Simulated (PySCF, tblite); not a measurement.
# C₄H₁₂FPSi₂: geometry, infrared bands and NMR shifts

Wanted: the infrared bands and NMR shifts of C₄H₁₂FPSi₂ (`CCC1(CF)[SiH2]P[SiH2]1`), by calculation.

The runs use tblite 0.8.0 and PySCF 2.14.0, with density-fitted response routines of our own; the level of theory stands in each step. All values are computed, except where a source is named. Atoms count from 0, in the outputs and in this text.

## Step 1: The molecule as given

20 atoms, charge 0, multiplicity 1; geometry from: force field or distance geometry start.

Bonds of the start (Å): C0–C1 1.52, C1–C2 1.49, C2–C3 1.50, C3–F4 1.38, C2–Si5 1.89, Si5–P6 2.22, P6–Si7 2.22, Si7–C2 1.87, C0–H8 1.13, C0–H9 1.10, C0–H10 1.09, C1–H11 1.10, C1–H12 1.11, C3–H13 1.10, C3–H14 1.13, Si5–H15 1.47, Si5–H16 1.45, P6–H17 1.44, Si7–H18 1.46, Si7–H19 1.47.

## Step 2: Relaxing the molecule with GFN2-xTB

What the job is given:

```
{"job": {"kind": "relax", "xc": "GFN2-xTB", "basis": "xTB"}, "charge": 0, "multiplicity": 1}
C      2.086800    -0.904400     0.446000
C      1.095000    -0.440100    -0.608200
C     -0.017700     0.395100    -0.064900
C      0.336000     1.686800     0.605400
F     -0.777100     2.364700     1.064800
Si    -1.373500     0.498700    -1.371100
P     -1.775500    -1.634900    -0.886700
Si    -1.283800    -0.510300     0.965400
H      1.645000    -1.732900     1.079100
H      2.939400    -1.384900    -0.061400
H      2.472600    -0.085300     1.058700
H      0.674400    -1.278400    -1.184500
H      1.689600     0.216400    -1.282900
H      1.029100     2.326900     0.034600
H      0.908400     1.418000     1.546500
H     -2.457400     1.395800    -0.928500
H     -0.911300     0.637100    -2.734000
H     -3.147800    -2.034700    -1.044400
H     -0.718600    -1.290100     2.056200
H     -2.418700     0.367400     1.306800
```

Launch:

```
$ OMP_NUM_THREADS=1 python probes_run.py task.json out
```

One launch serves the whole session: the jobs run in the order shown.

Log:

```text
step      E/eV     max force
  0    -689.67508    2.198
  1    -689.93161    1.050
  2    -690.05559    0.720
  3    -690.13209    0.528
  4    -690.19219    0.453
  5    -690.22161    0.394
  6    -690.25407    0.427
  7    -690.29364    0.478
  8    -690.33583    0.538
  9    -690.36920    0.422
 10    -690.38789    0.295
 11    -690.39881    0.262
 12    -690.41115    0.289
 13    -690.42212    0.255
 14    -690.43164    0.251
 15    -690.44256    0.307
 16    -690.45680    0.366
 17    -690.47116    0.303
 18    -690.48277    0.220
 19    -690.49211    0.233
 20    -690.50085    0.251
 21    -690.50985    0.217
 22    -690.51796    0.191
 23    -690.52445    0.147
 24    -690.53014    0.200
 25    -690.53561    0.205
 26    -690.54055    0.178
 27    -690.54455    0.151
 28    -690.54791    0.138
 29    -690.55124    0.184
 30    -690.55497    0.189
 31    -690.55925    0.177
 32    -690.56363    0.184
 33    -690.56735    0.154
 34    -690.57037    0.107
 35    -690.57332    0.128
 36    -690.57673    0.147
 37    -690.58052    0.201
 38    -690.58417    0.162
 39    -690.58709    0.123
 40    -690.58906    0.140
 41    -690.59095    0.110
 42    -690.59325    0.098
 43    -690.59493    0.081
 44    -690.59631    0.076
 45    -690.59743    0.099
 46    -690.59877    0.120
 47    -690.60045    0.114
 48    -690.60216    0.086
 49    -690.60370    0.093
 50    -690.60527    0.104
 51    -690.60721    0.120
 52    -690.60945    0.157
 53    -690.61184    0.124
 54    -690.61401    0.113
 55    -690.61602    0.106
 56    -690.61816    0.118
 57    -690.62036    0.105
 58    -690.62147    0.111
 59    -690.62229    0.078
 60    -690.62303    0.071
 61    -690.62380    0.053
 62    -690.62427    0.057
 63    -690.62465    0.064
 64    -690.62514    0.057
 65    -690.62563    0.044
 66    -690.62602    0.047
 67    -690.62632    0.041
 68    -690.62659    0.032
 69    -690.62684    0.042
 70    -690.62703    0.029
 71    -690.62719    0.030
 72    -690.62734    0.029
 73    -690.62753    0.025
 74    -690.62770    0.033
 75    -690.62795    0.042
 76    -690.62819    0.042
 77    -690.62844    0.037
 78    -690.62865    0.031
 79    -690.62880    0.026
 80    -690.62890    0.023
 81    -690.62900    0.027
 82    -690.62909    0.023
 83    -690.62920    0.017
 84    -690.62926    0.016
 85    -690.62934    0.018
 86    -690.62942    0.021
 87    -690.62953    0.022
 88    -690.62961    0.016
 89    -690.62966    0.015
 90    -690.62970    0.017
 91    -690.62974    0.016
 92    -690.62979    0.014
 93    -690.62983    0.014
 94    -690.62987    0.012
 95    -690.62989    0.013
 96    -690.62992    0.013
 97    -690.62996    0.014
 98    -690.62999    0.016
 99    -690.63004    0.018
100    -690.63009    0.019
101    -690.63015    0.021
102    -690.63021    0.023
103    -690.63026    0.019
104    -690.63029    0.013
105    -690.63034    0.014
106    -690.63040    0.017
107    -690.63048    0.023
108    -690.63054    0.023
109    -690.63059    0.015
110    -690.63063    0.014
111    -690.63067    0.015
112    -690.63073    0.016
113    -690.63078    0.018
114    -690.63084    0.018
115    -690.63090    0.019
116    -690.63097    0.019
117    -690.63105    0.020
118    -690.63116    0.027
119    -690.63128    0.026
120    -690.63140    0.027
121    -690.63149    0.035
122    -690.63158    0.050
123    -690.63174    0.026
124    -690.63197    0.020
125    -690.63215    0.023
126    -690.63227    0.026
127    -690.63239    0.027
128    -690.63255    0.025
129    -690.63267    0.027
130    -690.63277    0.021
131    -690.63287    0.018
132    -690.63298    0.019
133    -690.63308    0.020
134    -690.63317    0.019
135    -690.63322    0.016
136    -690.63328    0.017
137    -690.63335    0.023
138    -690.63344    0.025
139    -690.63351    0.028
140    -690.63356    0.018
141    -690.63359    0.024
142    -690.63362    0.015
143    -690.63364    0.009
```

The steps of the relaxation: (not every step is listed)

| step | energy from step 0 (eV) | largest force (eV/Å) |
| --- | --- | --- |
| 0 | 0.0000 | 2.1977 |
| 1 | -0.2565 | 1.0497 |
| 2 | -0.3805 | 0.7198 |
| 3 | -0.4570 | 0.5277 |
| 4 | -0.5171 | 0.4526 |
| 5 | -0.5465 | 0.3939 |
| 6 | -0.5790 | 0.4269 |
| 7 | -0.6186 | 0.4776 |
| 8 | -0.6608 | 0.5384 |
| 21 | -0.8348 | 0.2172 |
| 34 | -0.8953 | 0.1071 |
| 47 | -0.9254 | 0.1143 |
| 60 | -0.9479 | 0.0710 |
| 73 | -0.9524 | 0.0252 |
| 86 | -0.9543 | 0.0212 |
| 99 | -0.9550 | 0.0181 |
| 112 | -0.9556 | 0.0155 |
| 125 | -0.9571 | 0.0227 |
| 138 | -0.9584 | 0.0249 |
| 139 | -0.9584 | 0.0280 |
| 140 | -0.9585 | 0.0184 |
| 141 | -0.9585 | 0.0244 |
| 142 | -0.9585 | 0.0147 |
| 143 | -0.9586 | 0.0095 |

Close pairs (by a distance rule), those that changed most:

| bond | before (Å) | after (Å) | change (Å) |
| --- | --- | --- | --- |
| C2–Si7 | 1.867 | 1.940 | +0.073 |
| C2–Si5 | 1.885 | 1.943 | +0.058 |
| P6–H17 | 1.438 | 1.381 | -0.057 |
| C0–H8 | 1.132 | 1.088 | -0.044 |
| C3–H14 | 1.134 | 1.095 | -0.039 |
| P6–Si7 | 2.222 | 2.260 | +0.038 |
| Si5–P6 | 2.225 | 2.259 | +0.035 |
| C1–C2 | 1.494 | 1.527 | +0.034 |

The next job starts from the end point, and lists it.

## Step 3: Vibrational analysis with GFN2-xTB

What the job is given:

```
{"job": {"kind": "ir", "xc": "GFN2-xTB", "basis": "xTB"}, "charge": 0, "multiplicity": 1}
C      2.209193    -0.605304     0.641243
C      1.276914    -0.373983    -0.544386
C     -0.100607     0.160041    -0.157606
C      0.032851     1.495388     0.550048
F     -1.218575     2.027549     0.789783
Si    -1.318494     0.322444    -1.662931
P     -2.854447    -1.009048    -0.677100
Si    -1.199787    -1.072783     0.860240
H      1.712178    -1.200143     1.404648
H      3.101300    -1.136691     0.317463
H      2.522793     0.335961     1.085314
H      1.141186    -1.321127    -1.072354
H      1.753099     0.322386    -1.242233
H      0.567546     2.231042    -0.063271
H      0.513688     1.411839     1.530419
H     -1.715585     1.699550    -1.939376
H     -0.756808    -0.304865    -2.861102
H     -3.543031     0.026131    -0.076894
H     -0.608691    -2.411295     0.914473
H     -1.519870    -0.586414     2.200588
```

Log:

```text
mode    cm-1     km/mol
  1      31.6      1.03
  2      89.0      3.47
  3     108.4      0.43
  4     150.8      3.73
  5     166.3      4.41
  6     219.4      1.10
  7     252.2      0.37
  8     261.4      0.87
  9     308.3      3.57
 10     350.5      9.96
 11     406.7      2.78
 12     415.1     67.90
 13     437.1     32.80
 14     450.7      8.65
 15     477.0      0.59
 16     505.3      3.73
 17     542.5     22.93
 18     551.8     22.83
 19     578.3      3.45
 20     649.5    132.36
 21     685.3     69.66
 22     686.4    434.27
 23     729.7     56.46
 24     748.9     69.58
 25     764.6    386.93
 26     825.4     10.22
 27     976.9      4.32
 28     997.9     41.22
 29    1025.9     31.03
 30    1043.1     22.22
 31    1101.4      7.91
 32    1148.1     30.49
 33    1174.4     24.94
 34    1221.7      4.74
 35    1274.1      4.91
 36    1322.7     13.52
 37    1340.3      4.18
 38    1412.7      5.60
 39    1462.6      0.78
 40    1495.5      0.42
 41    1500.7      2.31
 42    1511.5      2.15
 43    2244.6     85.33
 44    2246.5    299.28
 45    2268.6    283.19
 46    2285.5    272.94
 47    2339.4    234.19
 48    2911.7     33.17
 49    2934.6     29.89
 50    2936.7     56.76
 51    2966.9     29.10
 52    3030.7     44.42
 53    3033.4     33.50
 54    3044.2     30.38
```

Which atoms move in the most intense modes:

| cm⁻¹ | km/mol | atoms |
| --- | --- | --- |
| 650 | 132.4 | H17 61 %, H15 10 % |
| 686 | 434.3 | H17 26 %, H18 25 %, H16 13 % |
| 765 | 386.9 | H15 41 %, H16 40 % |
| 2245 | 85.3 | H18 64 %, H16 32 % |
| 2246 | 299.3 | H16 62 %, H18 32 % |
| 2269 | 283.2 | H19 95 % |
| 2286 | 272.9 | H15 96 % |
| 2339 | 234.2 | H17 94 % |

## Step 4: Nuclear shieldings: PBE0/pcSseg-1

The job, as its differences from that of step 3:

```diff
@@ -1,2 +1,2 @@
-{"job": {"kind": "ir", "xc": "GFN2-xTB", "basis": "xTB"}, "charge": 0, "multiplicity": 1}
+{"job": {"kind": "nmr", "xc": "PBE0", "basis": "pcSseg-1"}, "charge": 0, "multiplicity": 1}
 C      2.209193    -0.605304     0.641243
```

Level: GIAO PBE0/pcSseg-1 NMR shielding, non-relativistic, gas phase.

Log:

```text
coarse grid: 17744 points
cycle   1  E = -1178.9871356490  dE =  6.863e-01  |g| = 5.379e-01  |ddm| = 4.013e+00
cycle   2  E = -1178.9609910445  dE =  2.614e-02  |g| = 6.833e-01  |ddm| = 1.056e+00
cycle   3  E = -1179.0473674247  dE = -8.638e-02  |g| = 5.293e-02  |ddm| = 5.929e-01
cycle   4  E = -1179.0477256387  dE = -3.582e-04  |g| = 2.669e-02  |ddm| = 7.164e-02
cycle   5  E = -1179.0478889867  dE = -1.633e-04  |g| = 4.497e-03  |ddm| = 3.252e-02
cycle   6  E = -1179.0478928661  dE = -3.879e-06  |g| = 1.665e-03  |ddm| = 6.155e-03
final grid: 156680 points
cycle   7  E = -1179.1019269593  dE = -4.404e-05  |g| = 1.042e-02  |ddm| = 3.755e-02
cycle   8  E = -1179.1018979441  dE =  2.902e-05  |g| = 1.524e-02  |ddm| = 2.596e-02
cycle   9  E = -1179.1019533439  dE = -5.540e-05  |g| = 1.329e-03  |ddm| = 1.609e-02
cycle  10  E = -1179.1019536846  dE = -3.407e-07  |g| = 2.979e-04  |ddm| = 1.347e-03
cycle  11  E = -1179.1019537030  dE = -1.845e-08  |g| = 5.627e-05  |ddm| = 3.096e-04
cycle  12  E = -1179.1019537037  dE = -7.042e-10  |g| = 1.899e-05  |ddm| = 8.919e-05
converged SCF energy = -1179.1019537037

GIAO shielding tensors (ppm)
atom      isotropic    diamagn.    paramagn.     s11        s22        s33       span
  0 C      173.120     248.252     -75.133    159.900    173.538    185.921     26.022
  1 C      157.149     245.748     -88.599    144.110    157.848    169.489     25.378
  2 C      147.315     256.730    -109.415    122.721    149.637    169.586     46.865
  3 C       94.998     243.782    -148.784     59.216     85.097    140.680     81.464
  4 F      414.745     475.460     -60.715    377.788    409.442    457.006     79.218
  5 Si     379.442     881.882    -502.440    339.336    373.548    425.442     86.106
  6 P      642.612     968.773    -326.161    570.329    669.730    687.776    117.448
  7 Si     381.196     881.783    -500.586    348.892    370.501    424.195     75.303
  8 H       31.115      31.115       0.000     26.429     31.302     35.616      9.187
  9 H       30.672      28.494       2.178     25.803     27.452     38.760     12.957
 10 H       30.982      30.575       0.407     25.752     30.135     37.059     11.307
 11 H       29.831      32.338      -2.507     24.592     30.232     34.669     10.077
 12 H       30.328      31.866      -1.538     25.242     29.917     35.826     10.585
 13 H       27.086      31.013      -3.926     22.449     28.139     30.671      8.222
 14 H       26.690      31.312      -4.622     21.187     28.666     30.215      9.028
 15 H       26.695      30.225      -3.530     23.728     24.819     31.538      7.810
 16 H       27.326      30.418      -3.092     23.956     25.737     32.285      8.329
 17 H       30.205      31.247      -1.043     26.011     27.115     37.487     11.476
 18 H       27.049      30.579      -3.530     23.209     26.216     31.722      8.513
 19 H       26.677      30.319      -3.641     24.121     24.439     31.473      7.352
```

Run time: 81 s. Hardware: 1 thread of Arm Neoverse N1, shared host; peak memory 1.1 GiB.

Shifts follow as δ = σ(reference) − σ, with reference shieldings (ppm) from runs at the same level and on the same kind of geometry: ¹H TMS 31.72, ¹³C TMS 186.9, ²⁹Si TMS 349.2, ¹⁹F CFCl3 170.9, ³¹P H3PO4 318.4. The references are single molecules in the gas phase, so shifts against H2O, NH3, PH3, H3PO4 or CFCl3 are not on the usual liquid scales and can be off by tens of ppm. Atoms listed in one row are averaged.

| atoms | environment | σ (ppm) | δ (ppm) | δ scaled to CDCl3 |
| --- | --- | --- | --- | --- |
| C3 | sp3 CH2 bonded to F | 95.0 | 91.9 | 87.8 |
| C2 | fully substituted sp3 carbon bonded to 2 Si | 147.3 | 39.6 | 36.7 |
| C1 | sp3 CH2 | 157.1 | 29.8 | 27.1 |
| C0 | methyl carbon | 173.1 | 13.8 | 11.6 |
| H15, H19 | hydrogen on a silicon bonded to C, P, in a 4-membered ring | 26.69 | 5.03 | – |
| H13, H14 | hydrogen on an sp3 CH2 bonded to F | 26.89 | 4.83 | 4.66 |
| H16, H18 | hydrogen on a silicon bonded to C, P, in a 4-membered ring | 27.19 | 4.53 | – |
| H11, H12 | hydrogen on an sp3 CH2 | 30.08 | 1.64 | 1.65 |
| H17 | hydrogen on a phosphorus bonded to 2 Si, in a 4-membered ring | 30.20 | 1.51 | – |
| H8, H9, H10 | hydrogen on a methyl carbon | 30.92 | 0.79 | 0.85 |
| F4 | fluorine on an sp3 carbon | 414.7 | -243.8 | – |
| Si5, Si7 | silicon bonded to C, P, 2 H, in a 4-membered ring | 380.3 | -31.2 | – |
| P6 | phosphorus bonded to 2 Si, H, in a 4-membered ring | 642.6 | -324.2 | – |

The scaled column applies a straight-line fit of computed shieldings to shifts measured in CDCl3, and one for carbons that bear F (root-mean-square error 0.16 ppm for H, 1.9 ppm for C).

Charges from the same density, by scheme (e):

| atoms | Mulliken | IAO | Hirshfeld | ESP fit |
| --- | --- | --- | --- | --- |
| C0 | -0.27 | -0.42 | -0.12 | -0.20 |
| C1 | -0.16 | -0.24 | -0.07 | 0.00 |
| C2 | -0.97 | -0.48 | -0.15 | -0.22 |
| C3 | 0.29 | 0.05 | 0.02 | 0.16 |
| F4 | -0.34 | -0.33 | -0.10 | -0.30 |
| Si5, Si7 | 0.52 | 0.57 | 0.28 | 0.56 |
| P6 | -0.36 | -0.25 | -0.10 | -0.51 |

Mayer bond orders: C0–C1 1.05, C1–C2 0.99, C2–C3 1.00, C3–F4 0.85, C2–Si5 0.82, Si5–P6 0.95, P6–Si7 0.95, Si7–C2 0.82.

Ring of atoms C2, Si5, P6, Si7: NICS(0) -1.7, NICS(1) -1.5, NICS(1)zz 5.5 ppm (means of both faces).

## Step 5: Summary of results

| quantity | value |
| --- | --- |
| strongest single infrared mode (GFN2-xTB) | 686 cm⁻¹, 434 km/mol |
| zero-point energy (GFN2-xTB) | 91.0 kcal/mol |
| ¹³C shifts against TMS (PBE0/pcSseg-1) | 91.9, 39.6, 29.8, 13.8 ppm |
| ¹H shifts against TMS (PBE0/pcSseg-1, means over atoms taken as alike) | 5.03, 4.83, 4.53, 1.64, 1.51, 0.79 ppm |
| ¹⁹F shifts against CFCl3 (PBE0/pcSseg-1) | -243.8 ppm |
| ²⁹Si shifts against TMS (PBE0/pcSseg-1, means over atoms taken as alike) | -31.2 ppm |
| ³¹P shifts against H3PO4 (PBE0/pcSseg-1) | -324.2 ppm |

**Reading.** The optimisation took 143 steps and gained 0.959 eV; among the close pairs (by a distance rule), C2–Si7 changed most, from 1.867 to 1.940 Å. All 54 modes are real, so the xTB geometry is a minimum. GFN2-xTB is a fitted tight-binding method: band positions and strengths are rough. Its intensities can rank the bands wrongly. C3 (sp3 CH2 bonded to F) lies farthest downfield among carbon, at 91.9 ppm; deshielded by the electronegative neighbour. At PBE0/pcSseg-1: The largest span, 117 ppm, is at P6, where the paramagnetic term is -326 ppm.
